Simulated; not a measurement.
# Ti: one candidate structure, part 2 of 2

Aim: relax Ti from this start, S type (R-3, No. 148), and see where it ends.

DFT PBE, scalar-relativistic, plane waves, PAW. The steps go on from the part before.

## 4. Relaxing cell and atoms

The input, input.yaml:

```yaml
crystal:
  lattice:
    - [5.6811064544, 3.2799883407, 0.9906052139]
    - [-5.6811064544, 3.2799883407, 0.9906052139]
    - [0.0, -6.5599766815, 0.9906052139]
  atoms:
    - { symbol: Ti, position: [0.4852496492, 0.2191087044, 0.0734803042] }
    - { symbol: Ti, position: [0.0734803042, 0.4852496492, 0.2191087044] }
    - { symbol: Ti, position: [0.2191087044, 0.0734803042, 0.4852496492] }
    - { symbol: Ti, position: [0.5147503508, 0.7808912956, 0.9265196958] }
    - { symbol: Ti, position: [0.9265196958, 0.5147503508, 0.7808912956] }
    - { symbol: Ti, position: [0.7808912956, 0.9265196958, 0.5147503508] }
basis:
  ecutwfc: 420
kpoints:
  mp_grid: { grid: [15, 15, 15] }
hamiltonian:
  xc: pbe
scf:
  occupations: { method: gaussian, width: 0.1 }
output:
  forces: true
  stress: true
  eigenvalues: true
relax:
  adjacent_minimum: "off"
  f_tol: 0.01
  max_steps: 80
  cell: { stress_tol: 0.05 }
```

Standard output:

```text
Warning: RAYON_NUM_THREADS=1 ignored (pool sized by the plan → 1); use --threads N
basis.fft_grid_basis auto: the FFT boxes are laid along the combinations [[1, 1, 1], [0, 1, 0], [0, 0, 1]] of the cell's own vectors, 2.972, 6.634 and 6.634 Å long. The dense box has 24×45×45 points. Along the cell's own vectors, as sized, it would have 45×45×45, 1.88 times as many. Of the 6 symmetry operations that the crystal satisfies within crystal.symmetry.tolerance (time reversal apart; of a slab, those that keep its plane) the dense box along the cell's own vectors carries 6, and the one as laid loses 4 of those. basis.fft_grid_basis: typed keeps the cell's own vectors: state it where this run's energies or levels are differenced outside the engine with another run's, or held beside a run that keeps those vectors.
Engine: dft, x86_64-unknown-linux-gnu
Pseudopotentials: kind: paw
Pseudopotential: Ti, paw, valence charge 12, recommended cutoff 420 eV (normal), Ti.paw
Functional definition: PBE
  parameter kappa = 0.804
  parameter beta = 0.06672455060314922
  exchange = pbe_x(kappa = kappa, mu = beta*pi^2/3)
  correlation = pbe_c(beta = beta)
Crystal: 6 atoms, lattice volume = 110.753 Å³
Basis set: ecut = 420 eV, 2157 PW (Γ), FFT grids on a1+a2+a3, a2, a3, exchange–correlation on 48×90×90 points (8 copies of the dense FFT grid, shifted against one another)
Bands: 44, of which v1, the nominal top of the filled ones, is band 36 counted from 1 (35 counted from 0)
Symmetry: 6 space group operations
Space group: R-3 (ITA 148), of the structure as read, at distance tolerance 4.8e-5 Å
k-points: 568 of 3375
Non-local potential: Ti, projectors of the file, l = 0: 3, l = 1: 2, l = 2: 3, l = 3: 1
PAW form: soft (Blöchl's): semilocal exchange-correlation on the pseudo side does not see the compensation charge
PAW one-centre angular grid: Ti, 590 points (default); XC on 64 Gauss nodes
Initial density: superposition of atomic densities (neutral atoms: chi_scale 0, normalization atom), corrected by the library's trained network
Initial wavefunctions: pseudopotential atomic-orbital guess
Functional: x = pbe(κ = 0.804, μ = 0.2195149727645171), c = pbe(β = 0.06672455060314922)
SCF iter   1: F=—  HF=-14995.955354 eV  |F-HF|=—  |Δ(HF+E_count)|=         —  Δρ=4.25e-3  dr2=1.39e-2  ethr=1.77e-3  ⟨swp⟩=6.8  Hψ=104659  notcnv=0
preconditioner: auto → Kerker (q_TF=auto, 2.539 Å⁻¹)  [metal: Δε(μ)=0.001 eV  Ē_g=2.299 eV  σ=0.100 eV  W_gap=0.01  n_scr=30 (ndim 8)  ℏωp=17.3 eV  f_vac=0.000  D(μ)=11.30/eV (n_scr^D=144)]
SCF iter   2: F=—  HF=-14995.961281 eV  |F-HF|=—  |Δ(HF+E_count)|=   5.93e-3  Δρ=2.23e-3  dr2=3.22e-3  ethr=1.92e-5  ⟨swp⟩=1.9  Hψ=33691  notcnv=0  defer=2
SCF iter   3: F=—  HF=-14995.962024 eV  |F-HF|=—  |Δ(HF+E_count)|=   7.43e-4  Δρ=7.39e-4  dr2=4.49e-4  ethr=4.48e-6  ⟨swp⟩=2.2  Hψ=30061  notcnv=0  defer=2
SCF iter   4: F=—  HF=-14995.962099 eV  |F-HF|=—  |Δ(HF+E_count)|=   7.46e-5  Δρ=2.12e-4  dr2=5.15e-5  ethr=6.24e-7  ⟨swp⟩=2.4  Hψ=30853  notcnv=0  defer=2
SCF iter   5: F=—  HF=-14995.962090 eV  |F-HF|=—  |Δ(HF+E_count)|=   8.39e-6  Δρ=5.31e-5  dr2=3.32e-6  ethr=7.15e-8  ⟨swp⟩=2.0  Hψ=30373  notcnv=0  defer=2
SCF iter   6: F=—  HF=-14995.962091 eV  |F-HF|=—  |Δ(HF+E_count)|=   3.28e-7  Δρ=1.34e-5  dr2=2.31e-7  ethr=4.61e-9  ⟨swp⟩=2.0  Hψ=31117  notcnv=0  defer=2
SCF iter   7: F=-14995.962091 eV  HF=-14995.962091 eV  |F-HF|=3.09e-9  |Δ(HF+E_count)|=   3.27e-8  Δρ=4.28e-6  dr2=1.92e-8  ethr=1.39e-10  ⟨swp⟩=8.2  Hψ=87797  notcnv=0
SCF 1 converged in 7 iterations: F = -14995.962091 eV  dr2 = 1.92e-8
relax step   1: F+E_penalty+E_count = -14995.96209062 eV  Δ(F+E_penalty+E_count) = +0.000e0 eV  max|allowed force component| = 2.149e-2 eV/Å  Δτ_max = 0.0000 Å  P = +0.001 GPa  Ω = 110.753 Å³  (7 SCF iters, dr2 threshold 1.00e-7 eV, accepted)
Crystal: 6 atoms, lattice volume = 110.792 Å³
Basis set: ecut = 420 eV, 2133 PW (Γ), FFT grids on a1+a2+a3, a2, a3, exchange–correlation on 48×90×90 points (8 copies of the dense FFT grid, shifted against one another)
Initial density: handed on by an earlier stage of this run
Initial wavefunctions: those handed on with the density
iter 1 solved again at ethr=4.98e-7 eV; its pass at ethr=3.10e-3 eV (dr2=3.58e-4 eV) is discarded
SCF iter   1: F=—  HF=-14995.963275 eV  |F-HF|=—  |Δ(HF+E_count)|=         —  Δρ=6.78e-4  dr2=4.33e-4  ethr=4.98e-7  ⟨swp⟩=2.7  Hψ=124023  notcnv=0
preconditioner: auto → Kerker (q_TF=auto, 2.539 Å⁻¹)  [metal: Δε(μ)=0.001 eV  Ē_g=2.304 eV  σ=0.100 eV  W_gap=0.00  n_scr=30 (ndim 8)  ℏωp=17.3 eV  f_vac=0.000  D(μ)=11.42/eV (n_scr^D=144)]
SCF iter   2: F=—  HF=-14995.963190 eV  |F-HF|=—  |Δ(HF+E_count)|=   8.52e-5  Δρ=3.63e-4  dr2=1.40e-4  ethr=4.98e-7  ⟨swp⟩=1.9  Hψ=40541  notcnv=0
SCF iter   3: F=—  HF=-14995.963150 eV  |F-HF|=—  |Δ(HF+E_count)|=   3.92e-5  Δρ=6.26e-5  dr2=6.15e-6  ethr=1.95e-7  ⟨swp⟩=2.6  Hψ=40329  notcnv=0
SCF iter   4: F=—  HF=-14995.963149 eV  |F-HF|=—  |Δ(HF+E_count)|=   1.01e-6  Δρ=1.60e-5  dr2=7.14e-7  ethr=8.54e-9  ⟨swp⟩=2.2  Hψ=31329  notcnv=0
iter 5 did not close the SCF: its close was put off for the readings that it lacked (scf_convergence_deferred on its scf_iter line)
SCF iter   5: F=-14995.963149 eV  HF=-14995.963149 eV  |F-HF|=2.65e-8  |Δ(HF+E_count)|=   1.31e-7  Δρ=4.76e-6  dr2=5.71e-8  ethr=9.92e-10  ⟨swp⟩=2.0  Hψ=30671  notcnv=0
SCF iter   6: F=-14995.963149 eV  HF=-14995.963149 eV  |F-HF|=1.07e-9  |Δ(HF+E_count)|=   7.31e-9  Δρ=1.78e-6  dr2=4.71e-9  ethr=7.92e-11  ⟨swp⟩=2.8  Hψ=79932  notcnv=0
SCF 2 converged in 6 iterations: F = -14995.963149 eV  dr2 = 4.71e-9
relax step   2: F+E_penalty+E_count = -14995.96314923 eV  Δ(F+E_penalty+E_count) = -1.059e-3 eV  max|allowed force component| = 3.784e-3 eV/Å  Δτ_max = 0.0069 Å  P = -0.081 GPa  Ω = 110.792 Å³  energy of the carried Pulay correction = -3.284e-6 eV  (6 SCF iters, dr2 threshold 1.84e-7 eV, accepted)
Crystal: 6 atoms, lattice volume = 110.596 Å³
iter 1 solved again at ethr=1.81e-8 eV; its pass at ethr=3.10e-3 eV (dr2=1.31e-5 eV) is discarded
SCF iter   1: F=—  HF=-14995.963220 eV  |F-HF|=—  |Δ(HF+E_count)|=         —  Δρ=1.48e-4  dr2=1.44e-5  ethr=1.81e-8  ⟨swp⟩=3.4  Hψ=123500  notcnv=0
preconditioner: auto → Kerker (q_TF=auto, 2.540 Å⁻¹)  [metal: Δε(μ)=0.001 eV  Ē_g=2.307 eV  σ=0.100 eV  W_gap=0.00  n_scr=30 (ndim 8)  ℏωp=17.3 eV  f_vac=0.000  D(μ)=11.44/eV (n_scr^D=144)]
SCF iter   2: F=—  HF=-14995.963209 eV  |F-HF|=—  |Δ(HF+E_count)|=   1.12e-5  Δρ=7.63e-5  dr2=4.09e-6  ethr=1.81e-8  ⟨swp⟩=2.0  Hψ=42234  notcnv=0
SCF iter   3: F=—  HF=-14995.963209 eV  |F-HF|=—  |Δ(HF+E_count)|=   1.52e-8  Δρ=1.62e-5  dr2=2.62e-7  ethr=5.68e-9  ⟨swp⟩=2.7  Hψ=42576  notcnv=0
iter 4 did not close the SCF: its close was put off for the readings that it lacked (scf_convergence_deferred on its scf_iter line)
SCF iter   4: F=-14995.963209 eV  HF=-14995.963209 eV  |F-HF|=5.79e-9  |Δ(HF+E_count)|=   1.27e-8  Δρ=3.55e-6  dr2=2.06e-8  ethr=3.64e-10  ⟨swp⟩=2.0  Hψ=42205  notcnv=0
iter 5 did not close the SCF: its close was put off for the readings that it lacked (scf_convergence_deferred on its scf_iter line)
SCF iter   5: F=-14995.963209 eV  HF=-14995.963209 eV  |F-HF|=1.27e-9  |Δ(HF+E_count)|=  1.69e-10  Δρ=1.28e-6  dr2=2.97e-9  ethr=2.87e-11  ⟨swp⟩=2.0  Hψ=30679  notcnv=0
SCF iter   6: F=-14995.963209 eV  HF=-14995.963209 eV  |F-HF|=2.27e-10  |Δ(HF+E_count)|=  4.13e-10  Δρ=4.91e-7  dr2=5.04e-10  ethr=4.12e-12  ⟨swp⟩=2.0  Hψ=75992  notcnv=0
SCF 3 converged in 6 iterations: F = -14995.963209 eV  dr2 = 5.04e-10
relax step   3: F+E_penalty+E_count = -14995.96320926 eV  Δ(F+E_penalty+E_count) = -6.003e-5 eV  max|allowed force component| = 3.849e-3 eV/Å  Δτ_max = 0.0017 Å  P = +0.061 GPa  Ω = 110.596 Å³  energy of the carried Pulay correction = +1.342e-5 eV  (6 SCF iters, dr2 threshold 2.11e-8 eV, accepted)
Crystal: 6 atoms, lattice volume = 110.662 Å³
iter 1 solved again at ethr=4.09e-8 eV; its pass at ethr=3.10e-3 eV (dr2=2.95e-5 eV) is discarded
SCF iter   1: F=—  HF=-14995.963239 eV  |F-HF|=—  |Δ(HF+E_count)|=         —  Δρ=8.24e-5  dr2=2.84e-5  ethr=4.09e-8  ⟨swp⟩=2.7  Hψ=114531  notcnv=0
preconditioner: auto → Kerker (q_TF=auto, 2.540 Å⁻¹)  [metal: Δε(μ)=0.001 eV  Ē_g=2.306 eV  σ=0.100 eV  W_gap=0.01  n_scr=30 (ndim 8)  ℏωp=17.3 eV  f_vac=0.000  D(μ)=11.45/eV (n_scr^D=144)]
SCF iter   2: F=—  HF=-14995.963237 eV  |F-HF|=—  |Δ(HF+E_count)|=   1.92e-6  Δρ=4.69e-5  dr2=1.11e-5  ethr=3.94e-8  ⟨swp⟩=1.0  Hψ=24992  notcnv=0
SCF iter   3: F=—  HF=-14995.963224 eV  |F-HF|=—  |Δ(HF+E_count)|=   1.28e-5  Δρ=9.02e-6  dr2=2.34e-7  ethr=1.54e-8  ⟨swp⟩=2.0  Hψ=31852  notcnv=0
SCF iter   4: F=—  HF=-14995.963224 eV  |F-HF|=—  |Δ(HF+E_count)|=   4.78e-8  Δρ=4.56e-6  dr2=5.00e-8  ethr=3.25e-10  ⟨swp⟩=2.0  Hψ=29864  notcnv=0
iter 5 did not close the SCF: its close was put off for the readings that it lacked (scf_convergence_deferred on its scf_iter line)
SCF iter   5: F=-14995.963224 eV  HF=-14995.963224 eV  |F-HF|=1.04e-9  |Δ(HF+E_count)|=   1.10e-8  Δρ=1.40e-6  dr2=2.86e-9  ethr=6.94e-11  ⟨swp⟩=2.0  Hψ=30581  notcnv=0
SCF iter   6: F=-14995.963224 eV  HF=-14995.963224 eV  |F-HF|=3.27e-11  |Δ(HF+E_count)|=  4.18e-10  Δρ=4.68e-7  dr2=2.53e-10  ethr=3.97e-12  ⟨swp⟩=2.0  Hψ=78768  notcnv=0
SCF 4 converged in 6 iterations: F = -14995.963224 eV  dr2 = 2.53e-10
relax step   4: F+E_penalty+E_count = -14995.96322409 eV  Δ(F+E_penalty+E_count) = -1.483e-5 eV  max|allowed force component| = 1.708e-3 eV/Å  Δτ_max = 0.0005 Å  P = -0.002 GPa  Ω = 110.662 Å³  energy of the carried Pulay correction = +7.814e-6 eV  (6 SCF iters, dr2 threshold 1.46e-8 eV, accepted)
Initial wavefunctions: pseudopotential atomic-orbital guess (no wavefunctions were taken with the density)
iter 1 solved again at ethr=2.98e-6 eV; its pass at ethr=3.10e-3 eV (dr2=2.15e-3 eV) is discarded
SCF iter   1: F=—  HF=-14995.963224 eV  |F-HF|=—  |Δ(HF+E_count)|=         —  Δρ=5.38e-6  dr2=9.95e-9  ethr=2.98e-6  ⟨swp⟩=2.9  Hψ=155416  notcnv=0
eigensolver tolerance schedule: the retry pair's looser diagonalisation over-reported the residual by 216009.68 of it (diagonalisation noise at an unbounded share of the residual, at the tolerance the schedule requests for it); recorded, not acted on — ethr = c·dr2/N_el stays at c = 1.0e-1
SCF iter   2: F=—  HF=-14995.963215 eV  |F-HF|=—  |Δ(HF+E_count)|=   8.50e-6  Δρ=3.18e-6  dr2=3.90e-9  ethr=1.38e-11  ⟨swp⟩=4.0  Hψ=67738  notcnv=0
SCF iter   3: F=—  HF=-14995.963215 eV  |F-HF|=—  |Δ(HF+E_count)|=  5.46e-12  Δρ=2.01e-6  dr2=1.28e-9  ethr=5.42e-12  ⟨swp⟩=2.7  Hψ=36614  notcnv=0
SCF iter   4: F=—  HF=-14995.963215 eV  |F-HF|=—  |Δ(HF+E_count)|=  6.93e-10  Δρ=3.02e-7  dr2=1.03e-10  ethr=1.77e-12  ⟨swp⟩=2.0  Hψ=42311  notcnv=0
iter 5 did not close the SCF: its close was put off for the readings that it lacked (scf_convergence_deferred on its scf_iter line)
SCF iter   5: F=-14995.963215 eV  HF=-14995.963215 eV  |F-HF|=1.27e-11  |Δ(HF+E_count)|=  7.28e-12  Δρ=5.92e-8  dr2=9.26e-12  ethr=1.00e-12  ⟨swp⟩=1.0  Hψ=24992  notcnv=0
iter 6 did not close the SCF: its close was put off for the readings that it lacked (scf_convergence_deferred on its scf_iter line)
SCF iter   6: F=-14995.963215 eV  HF=-14995.963215 eV  |F-HF|=0.00e0  |Δ(HF+E_count)|=  7.28e-12  Δρ=3.00e-8  dr2=1.22e-12  ethr=1.00e-12  ⟨swp⟩=1.0  Hψ=24992  notcnv=0
iter 7 did not close the SCF: its close was put off for the readings that it lacked (scf_convergence_deferred on its scf_iter line)
SCF iter   7: F=-14995.963215 eV  HF=-14995.963215 eV  |F-HF|=5.46e-12  |Δ(HF+E_count)|=  3.64e-12  Δρ=2.02e-8  dr2=3.46e-13  ethr=1.00e-12  ⟨swp⟩=1.0  Hψ=24992  notcnv=0
iter 8 did not close the SCF: its close was put off for the readings that it lacked (scf_convergence_deferred on its scf_iter line)
SCF iter   8: F=-14995.963215 eV  HF=-14995.963215 eV  |F-HF|=5.46e-12  |Δ(HF+E_count)|=  9.09e-12  Δρ=8.47e-9  dr2=6.11e-14  ethr=1.00e-12  ⟨swp⟩=1.0  Hψ=24992  notcnv=0
SCF iter   9: F=-14995.963215 eV  HF=-14995.963215 eV  |F-HF|=7.28e-12  |Δ(HF+E_count)|=  3.64e-12  Δρ=3.36e-9  dr2=9.52e-15  ethr=1.00e-12  ⟨swp⟩=1.1  Hψ=52793  notcnv=0
SCF 5 converged in 9 iterations: F = -14995.963215 eV  dr2 = 9.52e-15
relax step   5: F+E_penalty+E_count = -14995.96321524 eV  Δ(F+E_penalty+E_count) = +8.855e-6 eV  max|allowed force component| = 1.707e-3 eV/Å  Δτ_max = 0.0000 Å  P = -0.001 GPa  Ω = 110.662 Å³  stress off target by 1.42e-3 GPa  SCF on the basis re-selected at this cell (its energy is not comparable with the rows above)  (9 SCF iters)
basis re-selected at this cell: Δ(F+E_penalty+E_count) = +8.855e-6 eV, ΔP = +0.000 GPa vs the last step (what re-selecting the basis moved, of the pressure what is left beyond the Pulay correction that the steps carried, after the strain that the cell walked since its last selection, with what the two solves' SCF thresholds leave and, on support functions, any second-order correction that the steps lacked; it is no measure of the basis error at this ecutwfc). This SCF's stress stands 1.42e-3 GPa from its target on what of the cell is left free (relax.cell.stress_tol is 5.00e-2 GPa) and its largest allowed force component is 1.71e-3 eV/Å (relax.f_tol is 1.00e-2 eV/Å): within both
SCF converged after 9 iterations
Free energy (F): -14995.963215 eV
Harris-Foulkes:  -14995.963215 eV  (|F-HF|=7.28e-12)
Internal energy: -14995.905957 eV  (E = F + TS)
E sigma→0 (E₀):  -14995.934586 eV
Entropy (-TS):   -0.057258 eV (-9.543 meV/atom)
Fermi energy:    12.213005 eV
--- Per-component energies (eV) ---
  E_band       = -1010.167142
  E_kinetic    = 1637.399817
  E_local      = -5466.509054  (includes V_loc(G=0)·N_el)
  E_nonlocal   = 52.822965
  E_hartree    = 2262.884867
  E_xc         = -583.683374
  E_vxc        = -730.154389  (∫ρ·V_xc dr)
  E_paw        = -6288.020563  (= ΣΔE_a)
  E_vpaw       = -1029.496974  (= ΣTr[D̂ρ^β])
  E_aug_tail   = 0.000767  (compensation charges beyond the density's cutoff)
  E_ewald      = -6610.801381
  E_smearing   = -0.057258  (= −TS)
  E_closure    = -0.000000  (closes the sum)
  Σ components = -14995.963215   (vs F -14995.963215, Δ=0.00e0)
--- Forces (eV/Å), atoms counted from 1 ---
  atom   1  Ti    -0.00042808    -0.00170673    -0.00085548
  atom   2  Ti     0.00169211     0.00048264    -0.00085548
  atom   3  Ti    -0.00126403     0.00122409    -0.00085548
  atom   4  Ti     0.00042808     0.00170673     0.00085548
  atom   5  Ti    -0.00169211    -0.00048264     0.00085548
  atom   6  Ti     0.00126403    -0.00122409     0.00085548
  max |Σ_I F_I| component: 8.02e-18 eV/Å
--- Stress (GPa, compression-positive) ---
       -0.001416      -0.000000       0.000000
        0.000000      -0.001416      -0.000000
        0.000000      -0.000000      -0.001313
  P = ⅓ Tr σ = -0.0014 GPa (-0.014 kbar)
--- Band table (eV; the first three rows and the last of 568) ---
  k-point 0: bands = ["-44.3501", "-44.2184", "-44.2184", "-44.1946", "-44.1946", "-44.1817", "-20.8512", "-20.8093", "-20.8093", "-20.7948", "-20.6376", "-20.6376", "-20.4375", "-20.4151", "-20.4151", "-20.3975", "-20.3975", "-20.3922", "-20.2735", "-20.2735", "-20.2701", "-20.2245", "-20.1713", "-20.1713", "6.4531", "9.8324", "9.9765", "9.9765", "10.1851", "10.1851", "10.7135", "11.6846", "11.6846", "11.9367", "12.4881", "12.4888", "12.4888", "12.7234", "12.9735", "12.9735", "13.3783", "13.3783", "13.4400", "13.7508"]
  k-point 1: bands = ["-44.3465", "-44.2191", "-44.2167", "-44.1957", "-44.1920", "-44.1799", "-20.8446", "-20.8196", "-20.8118", "-20.7835", "-20.6434", "-20.6334", "-20.4500", "-20.4299", "-20.4188", "-20.4023", "-20.3943", "-20.3842", "-20.2822", "-20.2816", "-20.2697", "-20.2402", "-20.1755", "-20.1724", "6.5525", "9.8787", "10.0022", "10.0311", "10.2709", "10.2963", "10.7411", "11.6408", "11.6620", "11.9250", "12.3230", "12.4573", "12.4973", "12.7023", "12.9365", "12.9496", "13.1582", "13.2277", "13.3602", "13.8140"]
  k-point 2: bands = ["-44.3360", "-44.2200", "-44.2121", "-44.1977", "-44.1858", "-44.1762", "-20.8338", "-20.8235", "-20.8160", "-20.7732", "-20.6605", "-20.6262", "-20.4768", "-20.4513", "-20.4277", "-20.4156", "-20.3937", "-20.3819", "-20.3077", "-20.3006", "-20.2823", "-20.2665", "-20.1870", "-20.1769", "6.8443", "9.9876", "10.1158", "10.2000", "10.4870", "10.5460", "10.8209", "11.5396", "11.6060", "11.8815", "12.1052", "12.3182", "12.3291", "12.5853", "12.7030", "12.7545", "13.0555", "13.1580", "13.3060", "13.9336"]
  k-point 567: bands = ["-44.2283", "-44.2267", "-44.1968", "-44.1946", "-44.1915", "-44.1407", "-20.8413", "-20.8379", "-20.7809", "-20.7715", "-20.7468", "-20.6791", "-20.6238", "-20.6211", "-20.6171", "-20.5101", "-20.5038", "-20.4294", "-20.3694", "-20.3665", "-20.3165", "-20.2533", "-20.2076", "-20.2049", "9.9526", "9.9819", "10.2267", "10.2424", "10.6789", "11.0795", "11.1046", "11.1223", "11.3812", "11.7033", "12.0768", "12.0951", "12.2267", "12.3745", "12.4227", "12.5020", "12.5180", "13.2236", "13.5963", "14.5115"]
--- Relaxed structure (4 steps of the walk, 4 accepted, 1 SCFs on fresh bases) ---
  F+E_penalty+E_count = -14995.96321524 eV   max|allowed force component| = 1.707e-3 eV/Å   (the final SCF, on the basis selected at the relaxed cell)
  cell:  # Å, volume = 110.6619 Å³
    - [5.666140501708856, 3.2713477439111087, 0.9950222450897089]
    - [-5.666140501708856, 3.2713477439111087, 0.9950222450897089]
    - [2.8711939655859465e-18, -6.54269548787244, 0.9950222449245912]
  atoms:
    - { symbol: Ti, position: [0.4841085999225805, 0.21912128106777704, 0.07234149255351385] }
    - { symbol: Ti, position: [0.07234149255351394, 0.4841085999225805, 0.21912128106777706] }
    - { symbol: Ti, position: [0.219121281067777, 0.07234149255351385, 0.4841085999225804] }
    - { symbol: Ti, position: [0.5158914000774195, 0.7808787189322228, 0.9276585074464859] }
    - { symbol: Ti, position: [0.927658507446486, 0.5158914000774194, 0.7808787189322229] }
    - { symbol: Ti, position: [0.780878718932223, 0.9276585074464861, 0.5158914000774195] }
```

It took 12 min on 1 thread of an x86-64 CPU, shared host; peak memory 1.9 GiB.

Step by step:

```csv
step,E - E(step 1) (eV/cell),largest force component (eV/Å),pressure (GPa),volume (Å³)
1,0.0000,0.0215,0.00,110.75
2,-0.0011,0.0038,-0.08,110.79
3,-0.0011,0.0038,0.06,110.60
4,-0.0011,0.0017,0.00,110.66
5,-0.0011,0.0017,0.00,110.66
```

Step 1 is the start. Step 5 repeats the geometry before it on a plane-wave basis chosen anew for that cell, so its energy need not be comparable with the rows above.

Lengths and angles in the start's conventional setting:

|  | before | after | change |
| --- | --- | --- | --- |
| a (Å) | 11.362 | 11.332 | -0.3 % |
| b (Å) | 11.362 | 11.332 | -0.3 % |
| c (Å) | 2.972 | 2.985 | +0.4 % |
| volume (Å³/atom) | 18.46 | 18.44 | -0.1 % |
| shortest distance (Å) | 2.740 | 2.746 | +0.2 % |
| space group (0.01 Å) | R-3 | R-3 | same |

Forces and stress were held to the start's 6 operations: a distortion of lower symmetry was not tested.

## 5. Results

This closing draws on all 2 parts. Changes of volume or cell count from the first structure of part 1.

| quantity | value |
| --- | --- |
| cell (conventional) | a = 11.332 Å, b = 11.332 Å, c = 2.985 Å, α = 90.00°, β = 90.00°, γ = 120.00° |
| space group | R-3 (No. 148) |
| volume | 18.44 Å³/atom |
| gap on the mesh | none (metal) |

**Reading.** The space group stayed R-3, and from the first guess the volume went from 17.76 to 18.44 Å³/atom.
